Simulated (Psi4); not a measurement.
# C2H5FSn (SMILES C[CH2][Sn][F]): a chain of runs, part 2 of 3

Psi4 1.11. The steps go on from the part before.

**3. A geometry optimisation at PBE0-D4/def2-TZVP (density fitting, core potential) (run 2)**

Input file input.in:

```
memory 5500 mb

molecule molecule1 {
  C     -0.200008     0.911554    -0.254161
  C      0.197857    -0.210072     0.707027
  Sn     1.549758    -1.746332    -0.190968
  F      0.991701    -1.285899    -2.047978
  H     -0.508743     0.505359    -1.238255
  H     -1.031530     1.534181     0.141668
  H      0.650520     1.597477    -0.450824
  H     -0.691817    -0.806014     1.025749
  H      0.652063     0.167889     1.649887
  symmetry c1
}

set globals {
  basis def2-TZVP
  scf_type df
  geom_maxiter 50
  max_force_g_convergence 0.0002
}

result, w = opt("pbe0-d4", return_wfn=True)
print_variables()
```

On the command line:

```sh
$ psi4 -n 2 input.in input.out
```

input.out:

```text
Psi4 1.11 release

gradient() will perform analytic gradient computation.

   => Loading Basis Set <=

    Name: DEF2-TZVP
    Role: ORBITAL
    Keyword: BASIS

    !!!  WARNING: ECP capability is in beta. Please check occupations closely.  !!!

   => PBE0-D4(BJ,EEQ)ATM: Empirical Dispersion <=

        a1 =       0.400856
        a2 =       5.029288
       alp =      16.000000
        s6 =       1.000000
        s8 =       1.200655
        s9 =       1.000000
        ga =       3.000000
        gc =       2.000000
        wf =       6.000000

         ---------------------------------------------------------
                                   SCF
                              RKS Reference
                        2 Threads,   5245 MiB Core
         ---------------------------------------------------------

  ==> Geometry <==

    Molecular point group: c1
    Full point group: C1

    Geometry (in Angstrom), charge = 0, multiplicity = 1:

       Center              X                  Y                   Z               Mass
    ------------   -----------------  -----------------  -----------------  -----------------
         C           -1.412928487858     2.235713189966     0.074732883368    12.000000000000
         C           -1.015063487858     1.114087189966     1.035920883368    12.000000000000
         SN           0.336837512142    -0.422172810034     0.137925883368   119.902201630000
[... 5 lines of this table left out ...]
         H           -0.560857487858     1.492048189966     1.978780883368     1.007825032230

  Running in c1 symmetry.

  Rotational constants: A =      0.20641  B =      0.09195  C =      0.06588 [cm^-1]
  Rotational constants: A =   6188.10402  B =   2756.64433  C =   1974.97109 [MHz]
  Nuclear repulsion =  185.925763161444252

  Charge       = 0
  Multiplicity = 1
  Electrons    = 48
  Nalpha       = 24
  Nbeta        = 24

  ==> Algorithm <==

  SCF Algorithm Type is DF.
  DIIS enabled.
  MOM disabled.
  Fractional occupation disabled.
  Guess Type is SAD.
  Energy threshold   = 1.00e-08
  Density threshold  = 1.00e-08
  Integral threshold = 1.00e-12

  ==> Primary Basis <==

  Basis Set: DEF2-TZVP
    Blend: DEF2-TZVP
    Number of shells: 69
    Number of basis functions: 173
    Number of Cartesian functions: 197
    Spherical Harmonics?: true
    Max angular momentum: 3

  Core potential: DEF2-TZVP
    Number of shells: 4
    Number of ECP primitives: 18
    Number of ECP core electrons: 28
    Max angular momentum: 3

  ==> DFT Potential <==

   => LibXC <=

    Version 7.1.2

   => Composite Functional: PBE0-D4BJEEQATM <=

    PBE0-d4bjeeqatm Hyb-GGA Exchange-Correlation Functional

    Deriv               =              1
    GGA                 =           TRUE
    Meta                =          FALSE

    Exchange Hybrid     =           TRUE
    MP2 Hybrid          =          FALSE

   => Exchange Functionals <=

    0.7500   Perdew, Burke & Ernzerhof

   => Exact (HF) Exchange <=

    0.2500               HF

   => Correlation Functionals <=

    1.0000   Perdew, Burke & Ernzerhof

   => LibXC Density Thresholds  <==

    XC_HYB_GGA_XC_PBEH:  1.00E-15

   => Molecular Quadrature <=

    Radial Scheme          =       TREUTLER
    Pruning Scheme         =           NONE
    Nuclear Scheme         =       TREUTLER

    Blocking Scheme        =         OCTREE
    BS radius alpha        =              1
    Pruning alpha          =              1
    Radial Points          =             75
    Spherical Points       =            302
    Total Points           =         194424
    Total Blocks           =           1513
    Max Points             =            256
    Max Functions          =            169
    Weights Tolerance      =       1.00E-15

   => Loading Basis Set <=

    Name: (DEF2-TZVP AUX)
    Role: JKFIT
    Keyword: DF_BASIS_SCF

  ==> Integral Setup <==

  DFHelper Memory: AOs need 0.126 GiB; user supplied 3.099 GiB.
  SCF_SUBTYPE=INCORE selected. In-core MEM_DF algorithm will be used.
  Using in-core AOs.

  ==> MemDFJK: Density-Fitted J/K Matrices <==

    J tasked:                   Yes
    K tasked:                   Yes
    wK tasked:                   No
    Memory [MiB]:              3173
    Algorithm:                 Core
    Schwarz Cutoff:           1E-12
    Mask sparsity (%):       2.6730
    Fitting Condition:        1E-10

   => Auxiliary Basis Set <=

  Basis Set: (DEF2-TZVP AUX)
    Blend: DEF2-UNIVERSAL-JKFIT
    Number of shells: 151
    Number of basis functions: 535
    Number of Cartesian functions: 680
    Spherical Harmonics?: true
    Max angular momentum: 5

  Cached 100.0% of DFT collocation blocks in 0.743 [GiB].

  Minimum eigenvalue in the overlap matrix is 4.9158802311E-04.
  Reciprocal condition number of the overlap matrix is 6.0395627172E-05.
    Using symmetric orthogonalization.

  ==> Pre-Iterations <==

  SCF Guess: Superposition of Atomic Densities via on-the-fly atomic UHF (no occupation information).

 WARNING: Atomic UHF is not converging! Try casting from a smaller basis or call Rob at CCMST.
   -------------------------
    Irrep   Nso     Nmo
   -------------------------
     A        173     173
   -------------------------
    Total     173     173
   -------------------------

  ==> Iterations <==

                           Total Energy        Delta E     RMS |[F,P]|

[... 4 lines left out ...]
   @DF-RKS iter   4:  -393.27880228920623   -2.41351e-02   7.55217e-04 DIIS/ADIIS
[... 4 lines left out ...]
   @DF-RKS iter   9:  -393.28454520568511   -1.84027e-07   7.86364e-07 DIIS
[... 4 lines left out ...]
  Energy and wave function converged.
[... 37 lines left out ...]
    Two-Electron Energy =                 444.6008208412661133
[... 18 lines left out ...]
 Dipole X            :         30.7644878          -30.5051145            0.2593733
[... 131 lines left out ...]
	Measures of convergence in internal coordinates in au.
[... 146 lines left out ...]
                           Total Energy        Delta E     RMS |[F,P]|
[... 5 lines left out ...]
   @DF-RKS iter   4:  -393.28647344517935   -9.49469e-06   1.24406e-05 DIIS
[... 4 lines left out ...]
   @DF-RKS iter   9:  -393.28647498073065   -1.59218e-10   3.06163e-08 DIIS
[... 18 lines left out ...]
    Nuclear Repulsion Energy =            189.0420198137924501
[... 4 lines left out ...]
    VV10 Nonlocal Energy =                  0.0000000000000000
[... 60 lines left out ...]
    Weights Tolerance      =       1.00E-15
[... 126 lines left out ...]
    Weights Tolerance      =       1.00E-15
[... 41 lines left out ...]
   @DF-RKS iter   3:  -393.28656271225310   -1.72476e-04   1.91992e-05 DIIS
[... 4 lines left out ...]
   @DF-RKS iter   8:  -393.28656664396721   -1.44536e-09   7.61094e-08 DIIS
[... 15 lines left out ...]
  @DF-RKS Final Energy:  -393.28656664415348
[... 7 lines left out ...]
    Empirical Dispersion Energy =          -0.0055624883188442
[... 18 lines left out ...]
 Dipole Z            :          6.9873094           -5.9455245            1.0417849
[... 99 lines left out ...]
	  Convergence Criteria              o    2.00e-04 *             o             o             o
[... 104 lines left out ...]
   @DF-RKS iter   2:  -393.28657216644638   -1.04672e-06   3.51462e-05 DIIS
[... 4 lines left out ...]
   @DF-RKS iter   7:  -393.28658582624371   -3.98188e-10   4.89724e-08 DIIS
[... 15 lines left out ...]
  @DF-RKS Final Energy:  -393.28658582629095
[... 7 lines left out ...]
    Empirical Dispersion Energy =          -0.0055620875455037
[... 18 lines left out ...]
 Dipole Z            :          6.9127959           -5.8731708            1.0396251
[... 99 lines left out ...]
	  Convergence Criteria              o    2.00e-04 *             o             o             o
[... 104 lines left out ...]
   @DF-RKS iter   2:  -393.28657975811433    8.56307e-07   2.95979e-05 DIIS
[... 4 lines left out ...]
   @DF-RKS iter   7:  -393.28658936058628   -4.02451e-10   4.52860e-08 DIIS
[... 15 lines left out ...]
  @DF-RKS Final Energy:  -393.28658936064636
[... 7 lines left out ...]
    Empirical Dispersion Energy =          -0.0055627220100122
[... 18 lines left out ...]
 Dipole Z            :          6.8925605           -5.8549674            1.0375931
[... 99 lines left out ...]
	  Convergence Criteria              o    2.00e-04 *             o             o             o
[... 93 lines left out ...]
   @DF-RKS iter   2:  -393.28658605944895    4.04217e-07   2.22774e-05 DIIS
[... 4 lines left out ...]
   @DF-RKS iter   7:  -393.28659147507034   -1.35515e-10   3.22425e-08 DIIS
[... 15 lines left out ...]
  @DF-RKS Final Energy:  -393.28659147509876
[... 7 lines left out ...]
    Empirical Dispersion Energy =          -0.0055631747585902
[... 18 lines left out ...]
 Dipole Z            :          6.8374249           -5.8017790            1.0356459
[... 99 lines left out ...]
	  Convergence Criteria              o    2.00e-04 *             o             o             o
[... 104 lines left out ...]
   @DF-RKS iter   2:  -393.28655538809124    4.10539e-06   6.07125e-05 DIIS
[... 4 lines left out ...]
   @DF-RKS iter   7:  -393.28659546255022   -1.10214e-09   8.57869e-08 DIIS
[... 34 lines left out ...]
  @DF-RKS Final Energy:  -393.28659546275998
[... 7 lines left out ...]
    Empirical Dispersion Energy =          -0.0055649327796290
[... 18 lines left out ...]
 Dipole Z            :          6.6866681           -5.6554099            1.0312582
[... 27 lines left out ...]
   => Molecular Quadrature <=

    Radial Scheme          =       TREUTLER
    Pruning Scheme         =           NONE
    Nuclear Scheme         =       TREUTLER

    Blocking Scheme        =         OCTREE
    BS radius alpha        =              1
    Pruning alpha          =              1
    Radial Points          =             75
    Spherical Points       =            302
    Total Points           =         194273
    Total Blocks           =           1521
    Max Points             =            256
    Max Functions          =            169
    Weights Tolerance      =       1.00E-15

  -Total Gradient:
     Atom            X                  Y                   Z
    ------   -----------------  -----------------  -----------------
       1       -0.000058283622     0.000046957289    -0.000042225113
       2       -0.000058818625     0.000077084310    -0.000092428109
       3        0.000077624694    -0.000050537085     0.000060594647
[... 5 lines of this table left out ...]
       9        0.000043669201    -0.000054306789     0.000000993973

	total time  =          6 seconds =       0.10 minutes

    			-----------------------------------------

    			 OPTKING 3.0: for geometry optimizations

    			        with contributions from

    			-----------------------------------------

	                            ===> Fragment 1 <==

	 Z (Atomic Numbers)          Masses                          Geom
	       6.000000            12.000000         -2.75602960  4.14796246  0.14339976
	       6.000000            12.000000         -2.01224054  1.97178289  1.87409355
	      50.000000            119.902202         0.69455878 -0.70637821  0.25714040
[... 5 lines of this table left out ...]
	       1.000000             1.007825         -1.27082980  2.64394281  3.68692715

	 - Coordinate -           - BOHR/RAD -       - ANG/DEG -
	 R(1,2)           =         2.878243           1.523100
	 R(1,5)           =         2.062481           1.091418
	 R(1,6)           =         2.068291           1.094492
[... 29 lines of this table left out ...]
	 D(7,1,2,9)       =         1.004625          57.560782

	        --- Internal Coordinate Step in ANG or DEG, aJ/ANG or AJ/DEG ---
	-------------------------------------------------------------------------------
	           Coordinate      Previous         Force          Change          New
	           ----------      --------        ------          ------        ------
	               R(1,2)       1.52310        0.00015        0.00007       1.52317
	               R(1,5)       1.09142        0.00035        0.00004       1.09146
	               R(1,6)       1.09449        0.00017        0.00002       1.09452
[... 29 lines of this table left out ...]
	           D(7,1,2,9)      57.56078        0.00000        0.04477      57.60555
	-------------------------------------------------------------------------------

	                                 ==> Convergence Check <==

	Measures of convergence in internal coordinates in au.

	Criteria marked as inactive (o), active & met (*), and active & unmet ( ).

	----------------------------------------------------------------------------------------------
	   Step    Total Energy     Delta E     Max Force     RMS Force      Max Disp      RMS Disp
	----------------------------------------------------------------------------------------------
	  Convergence Criteria              o    2.00e-04 *             o             o             o
	----------------------------------------------------------------------------------------------
	     7    -393.28659546   -3.99e-06 o    8.95e-05 *    3.34e-05 o    6.75e-03 o    1.96e-03 o  ~
	----------------------------------------------------------------------------------------------

Next Geometry in Ang
	Fragment 1 (Ang)

	    C  -1.4577258395   2.1951553969   0.0760737347
	    C  -1.0646435921   1.0433797570   0.9920195981
	   Sn   0.3700737287  -0.3704754379   0.1350350080
[... 5 lines of this table left out ...]
	    H  -0.6744040349   1.3991140848   1.9521061288

    Final optimized geometry and variables:
    Molecular point group: c1
    Full point group: C1

    Geometry (in Angstrom), charge = 0, multiplicity = 1:

    C           -1.458428056600     2.195007204077     0.075883887170
    C           -1.064831835178     1.043422570797     0.991727595431
    SN           0.367544675286    -0.373799251103     0.136072841275
[... 5 lines of this table left out ...]
    H           -0.672494169344     1.399114281529     1.951037826337

  Variable Map:
  ----------------------------------------------------------------------------
  "CURRENT ENERGY"                                  =>    -393.286595462760
  "CURRENT REFERENCE ENERGY"                        =>    -393.286595462760
  "DD SOLVATION ENERGY"                             =>       0.000000000000
  "DFT FUNCTIONAL TOTAL ENERGY"                     =>    -393.281030529980
  "DFT TOTAL ENERGY"                                =>    -393.286595462760
  "DFT VV10 ENERGY"                                 =>       0.000000000000
  "DFT XC ENERGY"                                   =>     -31.274932096511
  "DISPERSION CORRECTION ENERGY"                    =>      -0.005564932780
  "GRID ELECTRONS ALPHA"                            =>      24.000001651258
  "GRID ELECTRONS BETA"                             =>      24.000001651258
  "GRID ELECTRONS TOTAL"                            =>      48.000003302516
  "NUCLEAR REPULSION ENERGY"                        =>     188.226967534240
  "ONE-ELECTRON ENERGY"                             =>    -997.122142085753
  "OPTIMIZATION ITERATIONS"                         =>       7.000000000000
  "PBE0-D4(BJ,EEQ)ATM DISPERSION CORRECTION ENERGY" =>      -0.005564932780
  "PCM POLARIZATION ENERGY"                         =>       0.000000000000
  "PE ENERGY"                                       =>       0.000000000000
  "SCF ITERATION ENERGY"                            =>    -393.286595462760
  "SCF ITERATIONS"                                  =>       9.000000000000
  "SCF TOTAL ENERGY"                                =>    -393.286595462760
  "TWO-ELECTRON ENERGY"                             =>     446.889076118043
  "XC GRID RADIAL POINTS"                           =>      75.000000000000
  "XC GRID SPHERICAL POINTS"                        =>     302.000000000000
  "XC GRID TOTAL POINTS"                            =>  194273.000000000000

  Array Variable Map:
  ----------------------------------------------------------------------------
  "-D GRADIENT"                                     =>      -0.000075158317 ... 0.000014276924 9 by 3
  "CURRENT DIPOLE"                                  =>       0.259704273794 ... 1.031258233003 1 by 3
  "CURRENT GRADIENT"                                =>      -0.000058283622 ... 0.000000993973 9 by 3
  "DFT TOTAL GRADIENT"                              =>      -0.000058283622 ... 0.000000993973 9 by 3
  "DISPERSION CORRECTION GRADIENT"                  =>      -0.000075158317 ... 0.000014276924 9 by 3
  "PBE0-D4(BJ,EEQ)ATM DISPERSION CORRECTION GRADIENT" =>      -0.000075158317 ... 0.000014276924 9 by 3
  "SCF DIPOLE"                                      =>       0.259704273794 ... 1.031258233003 1 by 3
  "SCF TOTAL ENERGIES"                              =>    -393.285991675756 ... -393.286595462760 1 by 10
  "SCF TOTAL GRADIENT"                              =>      -0.000058283622 ... 0.000000993973 9 by 3

    Psi4 run time: 0:01:47.62

[set-up sections that repeat, and orbital energies of the middle runs, are left out above]
```

On the terminal:

```text
Optimizer: Optimization complete!
```

Run time: 1.8 min. Hardware: 2 threads of Intel Xeon Platinum 8259CL at 2.50GHz (Skylake/Cascade Lake), shared host; peak memory 1.3 GiB.

Step by step:

| step | energy from the first frame kept (eV) | largest force (eV/Å) |
| --- | --- | --- |
| 0 | 0.0000 | 0.8521 |
| 1 | -0.0525 | 0.1697 |
| 2 | -0.0550 | 0.0705 |
| 3 | -0.0555 | 0.0150 |
| 4 | -0.0556 | 0.0154 |
| 5 | -0.0557 | 0.0142 |
| 6 | -0.0558 | 0.0069 |

After the run. Bond lengths: C1–C2 1.523 Å, C2–Sn3 2.189 Å, Sn3–F4 1.954 Å, C1–H5 1.091 Å, C1–H6 1.094 Å, C1–H7 1.094 Å, C2–H8 1.100 Å, C2–H9 1.096 Å. Some angles: C1–C2–Sn3 115.1°, C2–Sn3–F4 93.6°, C1–C2–H8 110.5°, C1–C2–H9 111.9°, Sn3–C2–H8 104.5°, Sn3–C2–H9 108.5°, C2–C1–H5 111.2°, C2–C1–H6 111.8°, C2–C1–H7 111.6°, H8–C2–H9 105.7°.

Runs 3 to 7 aren't shown in full; the table further down has their settings and results.

**4. A single-point energy at wB97M-V/def2-TZVPP (density fitting, core potential) (run 8)**

Input file calc.dat:

```
memory 5500 MB

molecule {
  0 1
  C     -0.245508     0.870848    -0.253010
  C      0.148089    -0.280737     0.662834
  Sn     1.580465    -1.697958    -0.192821
  F      0.873774    -1.505299    -2.004746
  H     -0.584436     0.504966    -1.223809
  H     -1.047739     1.477660     0.178403
  H      0.597007     1.542396    -0.440558
  H     -0.730676    -0.894185     0.910030
  H      0.540426     0.074955     1.622144
  units angstrom
  symmetry c1
}

set globals {
  basis def2-TZVPP
  scf_type df
  dft_radial_points 99
  dft_spherical_points 590
  dft_vv10_postscf true
}

energy("wb97m-v")
```

On the command line:

```sh
$ psi4 calc.dat calc.out -n 2
```

calc.out (excerpt; [...] marks lines left out):

```text
[...]
    !!!  WARNING: ECP capability is in beta. Please check occupations closely.  !!!
[...]
  Running in c1 symmetry.
[...]
  Nuclear repulsion =  188.226960573388482
[...]
  Multiplicity = 1
[...]
  Nalpha       = 24
  Nbeta        = 24
[...]
    Number of basis functions: 213
[...]
 WARNING: Atomic UHF is not converging! Try casting from a smaller basis or call Rob at CCMST.
   -------------------------
[...]
   @DF-RKS iter   1:  -393.12480476507437   -1.56599e+00   4.50378e-03 DIIS/ADIIS
[...]
   @DF-RKS iter   9:  -393.53986438767163   -2.88246e-07   6.84076e-07 DIIS
[...]
  @DF-RKS Final Energy:  -393.35261499737805
   => Energetics <=
    Nuclear Repulsion Energy =            188.2269605733884816
    One-Electron Energy =                -996.9643752043315317
    Two-Electron Energy =                 444.2379746163088612
    DFT Exchange-Correlation Energy =     -29.0403331156496591
    Empirical Dispersion Energy =           0.0000000000000000
    VV10 Nonlocal Energy =                  0.1871581329057814
    Total Energy =                       -393.3526149973780548
[...]
```

Run time: 92 s. Hardware: 2 threads of Intel Xeon Platinum 8259CL at 2.50GHz (Skylake/Cascade Lake), shared host; peak memory 3.7 GiB.

Run 9 isn't shown in full; the table further down has it.

(Part 2 of 3 ends here.)
